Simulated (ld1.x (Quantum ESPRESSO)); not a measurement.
# Pseudopotential generation for thulium: ultrasoft, PBE

Task: generate the file, and judge it by its errors in other configurations, its logarithmic derivatives, its ghosts and its cutoff.

Program: ld1.x (Quantum ESPRESSO) 7.5. Reference atom: PBE, scalar-relativistic, spherical and spin-unpolarised. All values are calculated.

## 1. The design

Typed settings, in words:

* element: thulium (Tm, Z = 69)
* type: ultrasoft
* frozen core: [Kr] 4d10
* valence charge: 23
* reference configuration: 4f13 5s2 5p6 5d0 6s2 6p0
* partial waves: 5s (bound): rcut 1.70, rcutus 1.95 bohr; 6s (bound): rcut 1.70, rcutus 1.95 bohr; 5p (bound): rcut 1.95, rcutus 2.20 bohr; 6p (bound, empty): rcut 1.95, rcutus 2.20 bohr; 5d (bound, empty): rcut 2.90, rcutus 3.85 bohr; 5d channel at 3 Ry: rcut 2.90, rcutus 3.85 bohr; 4f (bound): rcut 0.70, rcutus 0.75 bohr; 4f channel at 0.15 Ry: rcut 0.70, rcutus 0.75 bohr
* local potential: all-electron potential smoothed inside 3.40 bohr (lloc = -1)
* core correction: not asked for
* augmentation charge: built from norm-conserving waves at rcut, not smoothed further

## 2. The generation run

File Tm.in:

```
 &input
   title='Tm', zed=69., rel=1, dft='PBE', iswitch=3,
   config='[Xe] 4f13 5d0 6s2 6p0',
   nld=4, rlderiv=4.20, eminld=-6.0, emaxld=5.0, deld=0.02
 /
 &inputp
   pseudotype=3, tm=.true., lloc=-1, rcloc=3.40,
   nlcc=.false.,
   file_pseudopw='Tm.UPF', file_wfcaegen='ae.wfc', file_wfcncgen='nc.wfc', file_beta='beta', file_chi='chi', file_wfcusgen='us.wfc'
 /
8
5S  1  0   2.00   0.00  1.70  1.95  0.0
6S  2  0   2.00   0.00  1.70  1.95  0.0
5P  2  1   6.00   0.00  1.95  2.20  0.0
6P  3  1   0.00   0.00  1.95  2.20  0.0
5D  3  2   0.00   0.00  2.90  3.85  0.0
5D  3  2   0.00   3.00  2.90  3.85  0.0
4F  4  3  13.00   0.00  0.70  0.75  0.0
4F  4  3   0.00   0.15  0.70  0.75  0.0
 &test
   configts(1)='4f13 5s2 5p6 5d0 6s2 6p0'
 /
```

Command:

```
$ ld1.x < Tm.in > Tm.out
```

The output, Tm.out (without the banner and most projector matrices):

```text
     Program LD1 v.7.5
     --------------------------- All-electron run ----------------------------

     Tm
     scalar relativistic calculation

     atomic number is 69.00
     dft =PBE   lsd =0 sic =0 latt =0  beta=0.20 tr2=1.0E-14
     Exchange-correlation= PBE
                           (   1   4   3   4   0   0   0)
     mesh =1269 r(mesh) = 101.07810 a.u. xmin = -7.00 dx = 0.01250
     1 Ry =  13.60569312 eV, c = 137.03599908

     n l     nl                  e(Ry)          e(Ha)          e(eV)
     1 0     1S 1( 2.00)     -4357.8710     -2178.9355    -59291.8555
     2 0     2S 1( 2.00)      -735.2324      -367.6162    -10003.3462
     2 1     2P 1( 6.00)      -649.0993      -324.5496     -8831.4458
     3 0     3S 1( 2.00)      -165.2394       -82.6197     -2248.1968
     3 1     3P 1( 6.00)      -139.1623       -69.5812     -1893.3997
     4 0     4S 1( 2.00)       -32.5497       -16.2749      -442.8614
     4 1     4P 1( 6.00)       -23.9831       -11.9915      -326.3060
     3 2     3D 1(10.00)      -106.9927       -53.4964     -1455.7104
     5 0     5S 1( 2.00)        -3.9229        -1.9615       -53.3744
     5 1     5P 1( 6.00)        -1.9771        -0.9886       -26.9003
     4 2     4D 1(10.00)       -12.6128        -6.3064      -171.6056
     4 3     4F 1(13.00)        -0.2272        -0.1136        -3.0906
     5 2     5D 1( 0.00)        -0.0579        -0.0290        -0.7884
     6 0     6S 1( 2.00)        -0.2847        -0.1424        -3.8741
     6 1     6P 1( 0.00)        -0.0823        -0.0411        -1.1196

     final scf error:  8.8E-15 reached in  29 iterations

     Etot =  -27134.947358 Ry,  -13567.473679 Ha, -369189.766667 eV

     Ekin =   29498.065845 Ry,   14749.032923 Ha,  401341.631609 eV
     Encl =  -66698.679213 Ry,  -33349.339606 Ha, -907481.761078 eV
     Eh   =   10635.946522 Ry,    5317.973261 Ha,  144709.424448 eV
     Exc  =    -570.280512 Ry,    -285.140256 Ha,   -7759.061647 eV

     normalization and overlap integrals

     s(1S/1S) =  1.000000  <r> =   0.0200  <r2> =    0.0005  r(max) =   0.0126
     s(2S/2S) =  1.000000  <r> =   0.0849  <r2> =    0.0085  r(max) =   0.0718
     s(2P/2P) =  1.000000  <r> =   0.0754  <r2> =    0.0069  r(max) =   0.0588
     s(3S/3S) =  1.000000  <r> =   0.2209  <r2> =    0.0558  r(max) =   0.2026
     s(3P/3P) =  1.000000  <r> =   0.2203  <r2> =    0.0562  r(max) =   0.2001
     s(4S/4S) =  1.000000  <r> =   0.4978  <r2> =    0.2798  r(max) =   0.4623
     s(4P/4P) =  1.000000  <r> =   0.5284  <r2> =    0.3178  r(max) =   0.4860
     s(3D/3D) =  1.000000  <r> =   0.1999  <r2> =    0.0469  r(max) =   0.1638
     s(5S/5S) =  1.000000  <r> =   1.2303  <r2> =    1.7071  r(max) =   1.0952
     s(5P/5P) =  1.000000  <r> =   1.4735  <r2> =    2.4818  r(max) =   1.2566
     s(4D/4D) =  1.000000  <r> =   0.5716  <r2> =    0.3795  r(max) =   0.4983
     s(4F/4F) =  1.000001  <r> =   0.8112  <r2> =    0.9293  r(max) =   0.4983
     s(5D/5D) =  1.000000  <r> =   3.7898  <r2> =   19.1453  r(max) =   2.1242
     s(6S/6S) =  1.000000  <r> =   3.9716  <r2> =   18.0393  r(max) =   3.3314
     s(6P/6P) =  1.000000  <r> =   5.8760  <r2> =   40.1292  r(max) =   4.6688

     ------------------------ End of All-electron run ------------------------

     --------------------- Generating US pseudopotential ---------------------

      Generating local potential from pseudized AE potential:
      Matching radius rcloc =   3.4000

      Local pseudo, rcloc= 3.373 Estimated cut-off energy=     2.08 Ry

      Wfc   5S  rcut= 1.718  Using Troullier-Martins method
      Wfc-us  5S rcutus= 1.946  Estimated cut-off energy=    14.45 Ry

      Wfc   6S  rcut= 1.718  Using Troullier-Martins method
      Wfc-us  6S rcutus= 1.946  Estimated cut-off energy=    28.93 Ry

      Wfc   5P  rcut= 1.946  Using Troullier-Martins method
      Wfc-us  5P rcutus= 2.205  Estimated cut-off energy=    17.31 Ry

      Wfc   6P  rcut= 1.946  Using Troullier-Martins method
      Wfc-us  6P rcutus= 2.205  Estimated cut-off energy=    31.29 Ry

      Wfc   5D  rcut= 2.903  Using Troullier-Martins method
      Wfc-us  5D rcutus= 3.822  Estimated cut-off energy=     7.77 Ry

      Wfc   5D  rcut= 2.903  Using Troullier-Martins method
      Wfc-us  5D rcutus= 3.822  Estimated cut-off energy=    11.57 Ry

      Wfc   4F  rcut= 0.698  Using Troullier-Martins method
      Wfc-us  4F rcutus= 0.753  Estimated cut-off energy=   274.72 Ry

      Wfc   4F  rcut= 0.698  Using Troullier-Martins method
      Wfc-us  4F rcutus= 0.753  Estimated cut-off energy=   276.20 Ry

     ------------------- End of pseudopotential generation -------------------

     [... the all-electron block is printed once more ...]


     Computing logarithmic derivative in   4.19823

       Warning: n=4, l=3 expected 0 nodes, found 1
       Setting wfc to zero for this iteration
       (This warning will only be printed once per wavefunction)

       Warning: n=1, l=0 expected 0 nodes, found 1
       Setting wfc to zero for this iteration
       (This warning will only be printed once per wavefunction)

       Warning: n=2, l=1 expected 0 nodes, found 1
       Setting wfc to zero for this iteration
       (This warning will only be printed once per wavefunction)

     Computing logarithmic derivative in   4.19823
     Computing the partial wave expansion
     R is outside the sphere for l=    0 j= 0.00
     R is outside the sphere for l=    0 j= 0.00
     R is outside the sphere for l=    1 j= 0.00
     R is outside the sphere for l=    1 j= 0.00
     R is outside the sphere for l=    2 j= 0.00
     R is outside the sphere for l=    2 j= 0.00
     R is outside the sphere for l=    3 j= 0.00
     R is outside the sphere for l=    3 j= 0.00

     ---------------------- Testing the pseudopotential ----------------------

     Tm
     scalar relativistic calculation

     atomic number is 69.00   valence charge is 23.00
     dft =PBE   lsd =0 sic =0 latt =0  beta=0.20 tr2=1.0E-14
     mesh =1269 r(mesh) = 101.07810 xmin = -7.00 dx = 0.01250

     n l     nl             e AE (Ry)        e PS (Ry)    De AE-PS (Ry)
     4 3     4F   1(13.00)       -0.22716       -0.35593        0.12877  !
     1 0     5S   1( 2.00)       -3.92295       -4.03689        0.11394  !
     2 1     5P   1( 6.00)       -1.97713       -2.08639        0.10925  !
     3 2     5D   1( 0.00)       -0.05795       -0.07533        0.01738  !
     2 0     6S   1( 2.00)       -0.28474       -0.25531       -0.02944  !
     3 1     6P   1( 0.00)       -0.08229       -0.09605        0.01377  !

     eps = 6.3E-15  iter = 28

     Etot =  -27134.947358 Ry,  -13567.473679 Ha, -369189.766667 eV
     Etotps =  -434.790290 Ry,    -217.395145 Ha,   -5915.623255 eV

     Ekin =     353.304975 Ry,     176.652487 Ha,    4806.959062 eV
     Encl =    -835.891346 Ry,    -417.945673 Ha,  -11372.881138 eV
     Ehrt =     421.378701 Ry,     210.689351 Ha,    5733.149296 eV
     Ecxc =     -40.416452 Ry,     -20.208226 Ha,    -549.893843 eV
     Epseu=    -333.166167 Ry,    -166.583084 Ha,   -4532.956633 eV

     ---------------------- End of pseudopotential test ----------------------
```

Run time: 6.1 s. Hardware: 1 thread of Neoverse-V1, shared host. This counts the later configuration tests of the new file too.

Partial waves on a coarse radial grid (AE all-electron, PS pseudo):

| r (bohr) | 6p AE | 6p PS | 5d AE | 5d PS |
| --- | --- | --- | --- | --- |
| 0.192 | -0.0534 | -0.0270 | 0.0654 | 0.0007 |
| 0.385 | 0.0930 | -0.0974 | -0.1769 | 0.0053 |
| 0.578 | 0.0302 | -0.1828 | -0.1224 | 0.0171 |
| 0.770 | -0.0873 | -0.2500 | 0.0492 | 0.0385 |
| 0.962 | -0.1565 | -0.2759 | 0.2095 | 0.0703 |
| 1.155 | -0.1698 | -0.2543 | 0.3290 | 0.1123 |
| 1.348 | -0.1435 | -0.1956 | 0.4089 | 0.1624 |
| 1.540 | -0.0947 | -0.1196 | 0.4581 | 0.2171 |
| 1.732 | -0.0354 | -0.0430 | 0.4858 | 0.2729 |
| 1.925 | 0.0273 | 0.0264 | 0.4990 | 0.3263 |
| 2.118 | 0.0886 | 0.0886 | 0.5024 | 0.3732 |
| 2.310 | 0.1457 | 0.1457 | 0.4997 | 0.4109 |
| 2.502 | 0.1979 | 0.1979 | 0.4931 | 0.4379 |
| 2.695 | 0.2450 | 0.2450 | 0.4842 | 0.4541 |
| 2.888 | 0.2866 | 0.2866 | 0.4739 | 0.4602 |
| 3.080 | 0.3228 | 0.3228 | 0.4629 | 0.4582 |
| 3.272 | 0.3538 | 0.3538 | 0.4513 | 0.4505 |
| 3.465 | 0.3801 | 0.3801 | 0.4393 | 0.4394 |
| 3.658 | 0.4016 | 0.4016 | 0.4268 | 0.4269 |
| 3.850 | 0.4186 | 0.4186 | 0.4140 | 0.4140 |
| 4.043 | 0.4314 | 0.4314 | 0.4008 | 0.4008 |
| 4.235 | 0.4404 | 0.4404 | 0.3873 | 0.3873 |
| 4.428 | 0.4459 | 0.4459 | 0.3736 | 0.3736 |
| 4.620 | 0.4484 | 0.4484 | 0.3598 | 0.3598 |
| 4.812 | 0.4481 | 0.4481 | 0.3460 | 0.3460 |
| 5.005 | 0.4455 | 0.4455 | 0.3323 | 0.3323 |

(Continued in part 2 of 2.)
